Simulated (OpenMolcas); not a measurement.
**C2H4FGa (SMILES C=[CH][GaH][F]), step by step**

We compute the energy (HF/ANO-RCC-MB), then a single-point energy (CASSCF(2,2)/ANO-RCC-VDZP), then an energy scan (CASPT2(2,2)/ANO-RCC-VDZP), then the energy along one coordinate (SC-NEVPT2(2,2)/ANO-RCC-VDZP), then the energy along one coordinate (MC-PDFT[tPBE](2,2)/ANO-RCC-VDZP) of C2H4FGa. 

The results are computed with OpenMolcas 26.06.

**1. Starting point**

C2H4FGa: 8 atoms, total charge 0, spin state singlet. SMILES: `C=[CH][GaH][F]`. The coordinates come from a PBE0-D4/def2-TZVP relaxation. This is one conformer, not always the lowest.

Bond lengths: C1–C2 1.332 Å, C2–Ga3 1.936 Å, Ga3–F4 1.763 Å, C1–H5 1.088 Å, C1–H6 1.088 Å, C2–H7 1.087 Å, Ga3–H8 1.557 Å. Angles: C1–C2–Ga3 120.9°, C2–Ga3–F4 115.4°, C1–C2–H7 118.8°, Ga3–C2–H7 120.3°, C2–C1–H5 122.2°, C2–C1–H6 122.3°, C2–Ga3–H8 129.9°, F4–Ga3–H8 114.7°, H5–C1–H6 115.5°.

**2. The energy at HF/ANO-RCC-MB (DKH2) (run 1)**

geom.xyz

```xyz
8

C     -0.837100     1.175400     0.060900
C      0.342600     0.569500    -0.065000
Ga     0.481700    -1.360200    -0.007600
F      2.110500    -2.006100    -0.199600
H     -1.762100     0.620500     0.200100
H     -0.941100     2.257800     0.031600
H      1.232300     1.179600    -0.202300
H     -0.626900    -2.436700     0.182000
```

step1.inp

```
* C2H4FGa Hartree-Fock
&GATEWAY
COORD=geom.xyz
BASIS=ANO-RCC-MB
GROUP=NoSym
&SEWARD
&SCF
PRORBITALS=0
&LOCALISATION
OCCUPIED
FREEZE
PIPEK-MEZEY
&LOCALISATION
FILEORB=$Project.LocOrb
VIRTUAL
PIPEK-MEZEY
```

The run is started by

```console
export MOLCAS_MEM=1860
pymolcas step1.inp > step1.log
```

Output, shortened:

```text
--- Start Module: gateway ---
[...]
--- Stop Module: gateway /rc=_RC_ALL_IS_WELL_ ---
[...]
      Basis functions           37
[...]
       Convergence after  10 Iterations
[...]
::    Total SCF energy                              -2119.6347708448
[...]
      Total spin, S                                     0.0000000000
[...]
      Total electronic charge=   56.000000
      Total            charge=   -0.000000
[...]
      Dipole Moment (debye):
      Origin of the operator (angstrom)=    0.5627   -0.9425   -0.0358
                   X= -2.1346E+00               Y=  1.3481E+00               Z=  2.3231E-01           Total=  2.5353E+00
      Quadrupole Moment (debye*angstrom):
[...]
--- Start Module: localisation ---
[...]
--- Stop Module: localisation /rc=_RC_ALL_IS_WELL_ ---
--- Start Module: localisation ---
[...]
--- Stop Module: localisation /rc=_RC_ALL_IS_WELL_ ---
[...]
```

Wall time 11 s (1 thread of Intel Xeon Platinum 8259CL at 2.50GHz (Skylake/Cascade Lake), shared host); peak memory 0.41 GiB.

**3. A single-point energy at CASSCF(2,2)/ANO-RCC-VDZP (DKH2, RICD fitting) (run 2)**

geom.xyz is that of step 2.

step2.input

```
&GATEWAY
COORD=geom.xyz
BASIS=ANO-RCC-MB
GROUP=NoSym
&SEWARD
&RASSCF
FILEORB=$CurrDir/step1.LocOrb
ALTER=2
1 13 28
1 29 32
SPIN=1
NACTEL=2 0 0
INACTIVE=27
RAS2=2
ORBLISTING=Nothing
>>> COPY $Project.RunFile RUNFIL1
>>> COPY $Project.RasOrb INPORB
&GATEWAY
COORD=geom.xyz
BASIS=ANO-RCC-VDZP
GROUP=NoSym
RICD
&SEWARD
>>> COPY $Project.RunFile RUNFIL2
&EXPBAS
&RASSCF
FILEORB=$Project.ExpOrb
SPIN=1
NACTEL=2 0 0
INACTIVE=27
RAS2=2
ORBLISTING=Nothing
```

The run is started by

```console
export MOLCAS_MEM=1860
pymolcas step2.input > step2.log
```

Output, shortened:

```text
--- Start Module: gateway ---
[...]
      Basis functions           37
[...]
      Number of active orbitals                  2
[...]
      Spin quantum number                      0.0
[...]
      Active orbitals                            2
[...]
      Number of CSFs                             3
[...]
      Number of root(s) required                 1
[...]
      Convergence after 12 iterations
[...]
      printout of CI-coefficients larger than  0.05 for root  1
      energy=   -2119.645241
      conf/sym  11     Coeff  Weight
             1  20   0.99561 0.99123
             3  02  -0.09364 0.00877
      Natural orbitals and occupation numbers for root  1
      sym 1:   1.982461   0.017539
      ************************************************************************************************************************
      *                                                    Final results                                                     *
[...]
::    RASSCF root number  1 Total energy:  -2119.64524149
[...]
      Basis functions           89
[...]
      Convergence after 18 iterations
[...]
::    RASSCF root number  1 Total energy:  -2119.85611296
[...]
      Total electronic charge=   56.000000
      Total            charge=   -0.000000
[...]
```

Wall time 25 s (1 thread of Intel Xeon Platinum 8259CL at 2.50GHz (Skylake/Cascade Lake), shared host); peak memory 0.41 GiB.

**4. The energy along one coordinate at CASPT2(2,2)/ANO-RCC-VDZP (DKH2, RICD fitting, ipea shift 0.25 Eh, pt2 variant SS) (run 3)**

step3.input

```
* C2H4FGa CASPT2
>>> EXPORT MOLCAS_PRINT=2
>>> COPY $CurrDir/step2.RasOrb $Project.RasOrb
>>> ForEach K in (1, 2, 3, 4, 5, 6, 7, 8, 9)

&GATEWAY
 Coord = $CurrDir/point$K.xyz
 Basis = ANO-RCC-VDZP
 Group = NoSym
 RICD

&SEWARD

&RASSCF
 FileOrb = $Project.RasOrb
 Spin = 1
 Nactel = 2 0 0
 Inactive = 27
 Ras2 = 2
 OrbListing = Nothing

&CASPT2
 Imaginary = 0.2
 Frozen = 12
>>> EndDo
```

The run is started by

```console
export MOLCAS_MEM=1860
pymolcas step3.input > step3.log
```

Output:

```text
--- Start Module: gateway ---

                                              &GATEWAY

                       available to each process: 1.9 GB of memory, 1 thread

++    Symmetry information:
      ---------------------

                    Character Table for C1

                             E
                    a        1  x, y, xy, Rz, z, xz, Ry, yz, Rx, I
--

++    Basis set information:
      ----------------------

      Basis set label: C.ANO-RCC...3S2P1D.

      Electronic valence basis set:
      ------------------
      Associated Effective Charge   6.000000 au
      Associated Actual Charge      6.000000 au
      Nuclear Model: Point charge

      Shell  nPrim  nBasis  Cartesian Spherical Contaminant
         s      14       3        X
         p       9       2        X
         d       4       1                 X

      Basis set label: GA.ANO-RCC...5S4P2D.

      Electronic valence basis set:
      ------------------
      Associated Effective Charge  31.000000 au
      Associated Actual Charge     31.000000 au
      Nuclear Model: Point charge

      Shell  nPrim  nBasis  Cartesian Spherical Contaminant
         s      20       5        X
         p      17       4        X
         d      11       2                 X

      Basis set label: F.ANO-RCC...3S2P1D.

      Electronic valence basis set:
      ------------------
      Associated Effective Charge   9.000000 au
      Associated Actual Charge      9.000000 au
      Nuclear Model: Point charge

      Shell  nPrim  nBasis  Cartesian Spherical Contaminant
         s      14       3        X
         p       9       2        X
         d       4       1                 X

      Basis set label: H.ANO-RCC...2S1P.

      Electronic valence basis set:
      ------------------
      Associated Effective Charge   1.000000 au
      Associated Actual Charge      1.000000 au
      Nuclear Model: Point charge

      Shell  nPrim  nBasis  Cartesian Spherical Contaminant
         s       8       2        X
         p       4       1        X
--

++    Molecular structure info:
      -------------------------

                    ************************************************
                    **** Cartesian Coordinates / bohr, angstrom ****
                    ************************************************

     Center  Label                x              y              z                     x              y              z
        1      C1              -1.273371       2.098841       0.078717             -0.673839       1.110659       0.041655
        2      C2               0.955939       0.953856      -0.159200              0.505861       0.504759      -0.084245
        3      GA3              1.218800      -2.692748      -0.050730              0.644961      -1.424941      -0.026845
[... 4 lines of this table left out ...]
        8      H8              -0.876151      -4.727038       0.307562             -0.463639      -2.501441       0.162755

                    ***************************************
                    *    InterNuclear Distances / bohr    *
                    ***************************************

               1 C1            2 C2            3 GA3           4 F4            5 H5            6 H6
    1 C1       0.000000
    2 C2       2.517423        0.000000
    3 GA3      5.402500        3.657675        0.000000
    4 F4       7.910921        5.635246        2.997105        0.000000
    5 H5       2.055303        4.009891        5.669478        8.549223        0.000000
    6 H6       2.055605        4.012087        7.347079        9.639523        3.475855        0.000000
    7 H7       3.942110        2.055063        5.018243        6.050667        5.806397        4.606008
    8 H8       6.841256        5.987235        2.942028        5.000765        6.162790        8.895708

               7 H7            8 H8
    7 H7       0.000000
    8 H8       7.718308        0.000000

                    *******************************************
                    *    InterNuclear Distances / angstrom    *
                    *******************************************

               1 C1            2 C2            3 GA3           4 F4            5 H5            6 H6
    1 C1       0.000000
    2 C2       1.332163        0.000000
    3 GA3      2.858880        1.935558        0.000000
    4 F4       4.186279        2.982044        1.586000        0.000000
    5 H5       1.087619        2.121943        3.000158        4.524054        0.000000
    6 H6       1.087780        2.123105        3.887907        5.101016        1.839344        0.000000
    7 H7       2.086075        1.087492        2.655540        3.201875        3.072613        2.437395
    8 H8       3.620237        3.168308        1.556854        2.646291        3.261208        4.707406

               7 H7            8 H8
    7 H7       0.000000
    8 H8       4.084353        0.000000

                    **************************************
                    *    Valence Bond Angles / degree    *
                    **************************************
                          Atom centers                 Phi
                      2 C2       1 C1       5 H5       122.22
                      2 C2       1 C1       6 H6       122.32
                      5 H5       1 C1       6 H6       115.46
                      1 C1       2 C2       7 H7       118.77
                      4 F4       3 GA3      8 H8       114.70

[... 152 lines left out ...]
      Convergence after 12 iterations
[... 12 lines left out ...]
      conf/sym  11     Coeff  Weight
[... 14 lines left out ...]
      RASSCF energy for state  1                  -2119.83435263
[... 42 lines left out ...]
      Dipole Moment (debye):
[... 116 lines left out ...]
      Imaginary shift                            0.20
[... 49 lines left out ...]
      Total energy:           -2120.5596284899
[... 307 lines left out ...]
                                         RASSCF iterations: Energy and convergence statistics
[... 22 lines left out ...]
      energy=   -2119.856116
[... 11 lines left out ...]
++    Final optimization conditions:
[... 17 lines left out ...]
      Von Neumann Entropy (Root   1) =  0.07286
[... 103 lines left out ...]
 ###    WARNING: User changed nr of frozen orbitals.                         ###
[... 89 lines left out ...]
      Reference energy:       -2119.8561161897
[... 240 lines left out ...]
      Nuclear repulsion energy =  238.29751991
[... 90 lines left out ...]
      printout of CI-coefficients larger than  0.05 for root  1
[... 9 lines left out ...]
      *                                                    Final results                                                     *
[... 19 lines left out ...]
::    RASSCF root number  1 Total energy:  -2119.84746460
[... 92 lines left out ...]
      Spin density orbitals for root   1 are written to the SPDORB.1 file
[... 99 lines left out ...]
  FINAL CASPT2 RESULT:
[... 30 lines left out ...]
::    CASPT2 Root  1     Total energy:  -2120.57169282
[... 299 lines left out ...]
      Note: transformation to natural orbitals
[... 8 lines left out ...]
      Natural orbitals and occupation numbers for root  1
[... 20 lines left out ...]
      Final state energy(ies):
[... 95 lines left out ...]
      Natural orbitals for root   1 are written to the RASORB.1 file
[... 72 lines left out ...]
 Compute H0 matrices for state    1
[... 35 lines left out ...]
      Reference weight:           0.82949
[... 314 lines left out ...]
      Convergence after 21 iterations
[... 12 lines left out ...]
      conf/sym  11     Coeff  Weight
[... 14 lines left out ...]
      RASSCF energy for state  1                  -2119.77260667
[... 42 lines left out ...]
      Dipole Moment (debye):
[... 117 lines left out ...]
      Imaginary shift                            0.20
[... 51 lines left out ...]
      Total energy:           -2120.4934919888
[... 305 lines left out ...]
                                         RASSCF iterations: Energy and convergence statistics
[... 22 lines left out ...]
      energy=   -2119.728608
[... 11 lines left out ...]
++    Final optimization conditions:
[... 17 lines left out ...]
      Von Neumann Entropy (Root   1) =  0.35058
[... 104 lines left out ...]
 ###    WARNING: User changed nr of frozen orbitals.                         ###
[... 88 lines left out ...]
      Reference energy:       -2119.7286080086
[... 240 lines left out ...]
      Nuclear repulsion energy =  198.52556736
[... 90 lines left out ...]
      printout of CI-coefficients larger than  0.05 for root  1
[... 9 lines left out ...]
      *                                                    Final results                                                     *
[... 19 lines left out ...]
::    RASSCF root number  1 Total energy:  -2119.69873541
[... 93 lines left out ...]
      Spin density orbitals for root   1 are written to the SPDORB.1 file
[... 97 lines left out ...]
  FINAL CASPT2 RESULT:
[... 30 lines left out ...]
::    CASPT2 Root  1     Total energy:  -2120.39403104
[... 299 lines left out ...]
      Note: transformation to natural orbitals
[... 8 lines left out ...]
      Natural orbitals and occupation numbers for root  1
[... 20 lines left out ...]
      Final state energy(ies):
[... 94 lines left out ...]
      Natural orbitals for root   1 are written to the RASORB.1 file
[... 72 lines left out ...]
 Compute H0 matrices for state    1
[... 32 lines left out ...]
      Reference weight:           0.83696
[... 314 lines left out ...]
      Convergence after 11 iterations
[... 12 lines left out ...]
      conf/sym  11     Coeff  Weight
[... 14 lines left out ...]
      RASSCF energy for state  1                  -2119.68596060
[... 42 lines left out ...]
      Dipole Moment (debye):
[... 43 lines left out ...]
      NBO located      0.999 non-bonded electrons on atom GA3
      NBO located      0.999 non-bonded electrons on atom GA3
      NBO located      1.000 non-bonded electrons on atom GA3
      NBO located      1.000 non-bonded electrons on atom GA3
      NBO located      1.000 non-bonded electrons on atom GA3
      NBO located      1.000 non-bonded electrons on atom GA3
      NBO located      1.000 non-bonded electrons on atom GA3
      NBO located      1.000 non-bonded electrons on atom GA3
      NBO located      1.000 non-bonded electrons on atom GA3
      NBO located      1.000 non-bonded electrons on atom F4
      NBO located      1.000 non-bonded electrons on atom F4
      NBO located      1.010 non-bonded electrons on atom F4
      The remaining   12.194 electrons are to be considered as diffuse
--

--

      Average orbitals are written to the RASORB file
      Natural orbitals for root   1 are written to the RASORB.1 file
      Spin density orbitals for root   1 are written to the SPDORB.1 file

--- Stop Module: rasscf /rc=_RC_ALL_IS_WELL_ ---
--- Module rasscf spent 4 seconds ---

--- Start Module: caspt2 ---

                                              &CASPT2

                       available to each process: 1.9 GB of memory, 1 thread

 ###############################################################################
 ###    WARNING: User changed nr of frozen orbitals.                         ###
 ###############################################################################

++    Wave function specifications:
      -----------------------------

      Number of closed shell electrons          30
      Number of electrons in active shells       2
      Max number of holes in RAS1 space          0
      Max number of electrons in RAS3 space      0
      Number of inactive orbitals               15
      Number of active orbitals                  2
      Number of secondary orbitals              60
      Spin quantum number                      0.0
      State symmetry                             1
      Number of CSFs                             3
      Number of CASSCF root(s) available         1
      CASPT2 state passed to geometry opt.       1
      A file JOBMIX will be created
      This is a CASSCF or RASSCF reference function
--

++    Orbital specifications:
      -----------------------

      Symmetry species                           1
                                                 a
      Frozen orbitals                           12
      Inactive orbitals                         15
      Active orbitals                            2
      Secondary orbitals                        60
      Deleted orbitals                           0
      Number of basis functions                 89
--

++    CASPT2 specifications:
      ----------------------

      Type of calculation                        SS-CASPT2
      Fock operator                              state-specific
      IPEA shift                                 0.25
      Real shift                                 0.00
      Imaginary shift                            0.20
      The input orbitals will be transformed to quasi-canonical
--

--------------------------------------------------------------------------------
 Estimated memory requirements:
  POLY3 :                   250070
  RHS:                      712916
  SIGMA :                   689200
  PRPCTL:                        0
 Available workspace:    232485612

++ CASPT2 computation for group   1

********************************************************************************
 Multi-State initialization phase begins for group   1
--------------------------------------------------------------------------------
********************************************************************************
 Compute H0 matrices for state    1
--------------------------------------------------------------------------------
--------------------------------------------------------------------------------
 H0 matrices have been computed.

********************************************************************************
  CASPT2 EQUATION SOLUTION
--------------------------------------------------------------------------------

  Total nr of CASPT2 parameters:
   Before reduction:      555975
   After  reduction:      546150

 Variance of |WF0>:       3.1808454588

 The contributions to the second order correlation energy in atomic units.
-----------------------------------------------------------------------------------------------------------------------------
  IT.      VJTU        VJTI        ATVX        AIVX        VJAI        BVAT        BJAT        BJAI        TOTAL       RNORM
-----------------------------------------------------------------------------------------------------------------------------
   1    -0.000000   -0.000008   -0.000000   -0.010558   -0.018681   -0.000014   -0.051558   -0.595807   -0.676625    0.000880
   2    -0.000000   -0.000008   -0.000000   -0.010574   -0.018686   -0.000014   -0.051614   -0.595813   -0.676708    0.000056
   3    -0.000000   -0.000008   -0.000000   -0.010574   -0.018686   -0.000014   -0.051614   -0.595813   -0.676709    0.000008
-----------------------------------------------------------------------------------------------------------------------------

  FINAL CASPT2 RESULT:

      Reference energy:       -2119.6859606022
      E2 (Non-variational):      -0.6767081863
      Shift correction:          -0.0030196750
      E2 (Variational):          -0.6797278613
      Total energy:           -2120.3656884635
      Residual norm:              0.0000009892
      Reference weight:           0.83807

      Contributions to the CASPT2 correlation energy
      Active & Virtual Only:         -0.0000138582
      One Inactive Excited:          -0.0621878184
      Two Inactive Excited:          -0.6145065097

++ Denominators, etc.
--------------------------------------------------------------------------------------------------------------
 Report on small energy denominators, large coefficients, and large energy contributions.
CASE  SYMM ACTIVE-MIX  NON-ACTIVE INDICES          DENOMINATOR     RHS VALUE       COEFFICIENT     CONTRIBUTION
VJTU     1  Mu1.0001  In1.025                       0.26194036      0.00000029      0.00034625      0.00000000
VJTU     1  Mu1.0001  In1.026                       0.15223402     -0.00000008     -0.00010976      0.00000000
VJTU     1  Mu1.0001  In1.027                       0.11871879      0.00000000      0.00000183      0.00000000
[... 20 lines of this table left out ...]
BJAIM    1  Se1.034 In1.024 Se1.051 In1.027         2.03643246      0.05481671     -0.02666558     -0.00146172
--

   (Skipping property calculation,
    use PROP keyword to activate)
--

  Total CASPT2 energies:
::    CASPT2 Root  1     Total energy:  -2120.36568846

  A NEW JOBIPH FILE NAMED 'JOBMIX' IS PREPARED.
********************************************************************************
--- Stop Module: caspt2 /rc=_RC_ALL_IS_WELL_ ---
--- Module caspt2 spent 1 second ---

>>> END FOREACH

.##################.
.# Happy landing! #.
.##################.

    Timing: Wall=154.42 User=142.59 System=11.64
```

Wall time 2.6 min (1 thread of Intel Xeon Platinum 8259CL at 2.50GHz (Skylake/Cascade Lake), shared host); peak memory 0.24 GiB.

The scan, from its lowest point:

```tsv
F4–Ga3 (Å)	energy (kJ/mol)
1.586	56.0
1.763	0.0
1.939	24.3
2.203	108.5
2.556	229.6
2.997	358.8
3.525	490.7
4.230	552.6
5.288	565.2
```

(Part 1 of 3 ends here.)
